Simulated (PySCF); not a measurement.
**AlH2SBr (SMILES [SH][AlH][Br]): levels of theory compared**

We compute a comparison of 6 runs (HF/STO-3G, HF/3-21G, HF/pcseg-1, HF/def2-SVP, wB97X/STO-3G, B2PLYP/def2-TZVP) of AlH2SBr. The job is set up through a Python script.

Program for the calculation: PySCF 2.14.0.

2 further runs of the same task are left out: 1 for a known fault of the program, 1 set aside as unsound or not needed.

### 1 The molecule

The species is AlH2SBr (5 atoms), meant as a singlet with charge 0. SMILES: `[SH][AlH][Br]`. The shape is that of a PBE0-D4/def2-TZVP optimisation. This is one conformer, not always the lowest.

Bond lengths: S1–Al2 2.170 Å, Al2–Br3 2.253 Å, S1–H4 1.345 Å, Al2–H5 1.569 Å. Angles: S1–Al2–Br3 118.8°, S1–Al2–H5 120.6°, Br3–Al2–H5 120.6°, Al2–S1–H4 93.1°.

### 2 Energy and forces at HF/STO-3G (run 1)

File job.py:

```python
from pyscf import gto

molecule = gto.M(
    atom='''
S     -3.161134    -0.012283     0.562005
Al     0.928989     0.237350     0.738694
Br     3.189480    -0.677467    -2.751630
H     -3.149607    -0.724143    -1.877443
H      2.286569     1.037082     3.250140
''',
    spin=0,
    charge=0,
    max_memory=1860,
    unit='bohr',
    verbose=3,
    basis='sto-3g',
)

mf = molecule.RHF()
mf.conv_tol = 1e-10
mf.kernel()
if not mf.converged:
    mf = mf.newton().run(mf.mo_coeff, mf.mo_occ)

etot = mf.e_tot
print(f'total energy: {etot:.8f} hartree')
grad = mf.nuc_grad_method().kernel()
mf.analyze()
```

Command:

```sh
$ OMP_NUM_THREADS=1 python job.py
```

The log of the run:

```text
converged SCF energy = -3178.12865642132
[... 12 lines left out ...]
MO #3   energy= -63.1222584003365  occ= 2
[... 6 lines left out ...]
MO #10  energy= -6.82636838763414  occ= 2
[... 6 lines left out ...]
MO #17  energy= -3.02335014565379  occ= 2
[... 6 lines left out ...]
MO #24  energy= -2.16974466116916  occ= 2
[... 6 lines left out ...]
MO #31  energy= -0.309289802166428 occ= 2
[... 6 lines left out ...]
MO #38  energy= 0.632185697918748  occ= 0
[... 6 lines left out ...]
Dipole moment(X, Y, Z, Debye): -0.32212,  0.39487,  1.38714
```

Wall time 4.8 s (1 thread of Intel Xeon at 2.50GHz (Skylake/Cascade Lake), shared host); peak memory 0.12 GiB.

### 3 Energy and forces at HF/3-21G (run 2)

File run.py:

```python
from pyscf import gto, scf

mol = gto.M(
    atom='''
S       -1.672800      -0.006500       0.297400
Al       0.491600       0.125600       0.390900
Br       1.687800      -0.358500      -1.456100
H       -1.666700      -0.383200      -0.993500
H        1.210000       0.548800       1.719900
''',
    verbose=4,
    charge=0,
    max_memory=1860,
    spin=0,
    basis='3-21g',
)

mf = scf.RHF(mol)
mf.conv_tol = 1e-10
mf.kernel()
if not mf.converged:
    mf = mf.newton().run(mf.mo_coeff, mf.mo_occ)

etot = mf.e_tot
print('E(%s) = %.9f' % ('HF', etot))
grad = mf.nuc_grad_method().kernel()
dip = mf.dip_moment()
pop, q = mf.mulliken_pop()
```

Command:

```sh
$ OMP_NUM_THREADS=1 python run.py
```

The log of the run:

```text
PySCF version 2.14.0

[... 57 lines left out ...]
converged SCF energy = -3197.45363351096
[... 12 lines left out ...]
Dipole moment(X, Y, Z, Debye):  0.61395,  0.12759,  0.32009
[... 58 lines left out ...]
charge of    4H =     -0.20587
```

It took 4.8 s on 1 thread of Intel Xeon at 2.50GHz (Skylake/Cascade Lake), shared host; peak memory 0.12 GiB.

Runs 3 to 4 aren't shown in full; the table further down has their settings and results.

### 4 Energy and gradient at wB97X/STO-3G (run 5)

File geometry.xyz:

```xyz
5

S     -1.672800    -0.006500     0.297400
Al     0.491600     0.125600     0.390900
Br     1.687800    -0.358500    -1.456100
H     -1.666700    -0.383200    -0.993500
H      1.210000     0.548800     1.719900
```

File job.py:

```python
from pyscf import gto, dft

mol = gto.M(
    atom='geometry.xyz',
    basis='sto-3g',
    spin=0,
    max_memory=1860,
    verbose=4,
    charge=0,
)

calc0 = dft.RKS(mol, xc='wb97x')
calc0.conv_tol = 1e-10
calc0.grids.level = 5
calc0.kernel()
if not calc0.converged:
    calc0 = calc0.newton().run(calc0.mo_coeff, calc0.mo_occ)

e_final = calc0.e_tot
print('Final energy', e_final)
grad = calc0.nuc_grad_method().kernel()
calc0.analyze()
```

Command:

```sh
$ OMP_NUM_THREADS=1 python job.py
```

The log of the run:

```text
PySCF version 2.14.0

[... 88 lines left out ...]
Two-electron Energy =                 1527.868015908748475
[... 9 lines left out ...]
MO #6   energy= -55.496767384118   occ= 2
[... 7 lines left out ...]
MO #14  energy= -5.59714956482405  occ= 2
[... 7 lines left out ...]
MO #22  energy= -1.65509746460986  occ= 2
[... 7 lines left out ...]
MO #30  energy= -0.303683459280939 occ= 2
[... 7 lines left out ...]
MO #38  energy= 0.526053093430371  occ= 0
[... 46 lines left out ...]
Dipole moment(X, Y, Z, Debye): -0.43528,  0.30703,  1.10733
```

It took 24 s on 1 thread of Intel Xeon at 2.50GHz (Skylake/Cascade Lake), shared host; peak memory 0.42 GiB.

### 5 The energy at B2PLYP/def2-TZVP (run 6)

File calc.py:

```python
from pyscf import gto, dft, mp

mol = gto.Mole()
mol.atom = '''
S     -1.672800    -0.006500     0.297400
Al     0.491600     0.125600     0.390900
Br     1.687800    -0.358500    -1.456100
H     -1.666700    -0.383200    -0.993500
H      1.210000     0.548800     1.719900
'''
mol.verbose = 4
mol.basis = 'def2-tzvp'
mol.max_memory = 1860
mol.build()

calc0 = dft.RKS(mol, xc='0.53*HF + 0.47*B88, 0.73*LYP')
calc0.conv_tol = 1e-10
calc0.grids.level = 5
calc0.kernel()
if not calc0.converged:
    calc0 = calc0.newton().run(calc0.mo_coeff, calc0.mo_occ)

pt = mp.MP2(calc0, frozen=19).run()
e_final = calc0.e_tot + 0.27 * pt.e_corr
print('PT2 part  %.8f' % (0.27 * pt.e_corr))
print('E = %.10f Eh' % e_final)
dip = calc0.dip_moment()
pop, q = calc0.mulliken_pop()
```

Command:

```sh
$ OMP_NUM_THREADS=1 python calc.py
```

The log of the run:

```text
PySCF version 2.14.0

[... 75 lines left out ...]
converged SCF energy = -3215.30992683204
[... 10 lines left out ...]
Dipole moment(X, Y, Z, Debye): -0.12916,  0.05271,  0.19137
[... 140 lines left out ...]
charge of    4H =     -0.09953
```

Run time: 44 s. Hardware: 1 thread of Intel Xeon at 2.50GHz (Skylake/Cascade Lake), shared host; peak memory 0.82 GiB.

### 6 Overview of the runs

| run | level | integration grid | task | energy (Eh) | dipole moment (D) | HOMO energy (eV) | LUMO energy (eV) | wall time |
| --- | --- | --- | --- | --- | --- | --- | --- | --- |
| 1 | HF/STO-3G | – | gradient | -3178.128656 | 1.48 | -7.32 | 7.82 | 4.8 s |
| 2 | HF/3-21G | – | gradient | -3197.453634 | 0.70 | -10.95 | 1.09 | 4.8 s |
| 3 | HF/pcseg-1 | – | gradient | -3212.763570 | 0.34 | -10.83 | 1.23 | 26 s |
| 4 | HF/def2-SVP | – | gradient | -3212.630058 | 0.14 | -10.70 | 1.58 | 14 s |
| 5 | wB97X/STO-3G | 5 | gradient | -3180.649258 | 1.23 | -6.55 | 5.90 | 24 s |
| 6 | B2PLYP/def2-TZVP | 5 | energy | -3215.478385 | 0.24 | -9.01 | -0.28 | 44 s |

### 7 Outcome

| quantity | value |
| --- | --- |
| run 6: total energy | -3215.47838 Eh |
| run 6: dipole moment (SCF part) | 0.24 D |
| run 6: HOMO energy (SCF part's orbitals) | -9.01 eV |
| run 6: LUMO energy (SCF part's orbitals) | -0.28 eV |
| run 6: HOMO–LUMO gap (SCF part's orbitals) | 8.73 eV |

What this shows: The dipole moment (its size) runs from 0.14 D (HF/def2-SVP) to 1.48 D (HF/STO-3G). The HOMO–LUMO gap runs from 8.73 eV (B2PLYP/def2-TZVP) to 15.14 eV (HF/STO-3G). The two ends differ in method and basis. A double hybrid's value is that of its SCF part. Totals of different functionals can't be ranked against each other. In runs 1, 5 the basis is minimal, so the values are rough. All runs together took 1.9 min, the longest 44 s.
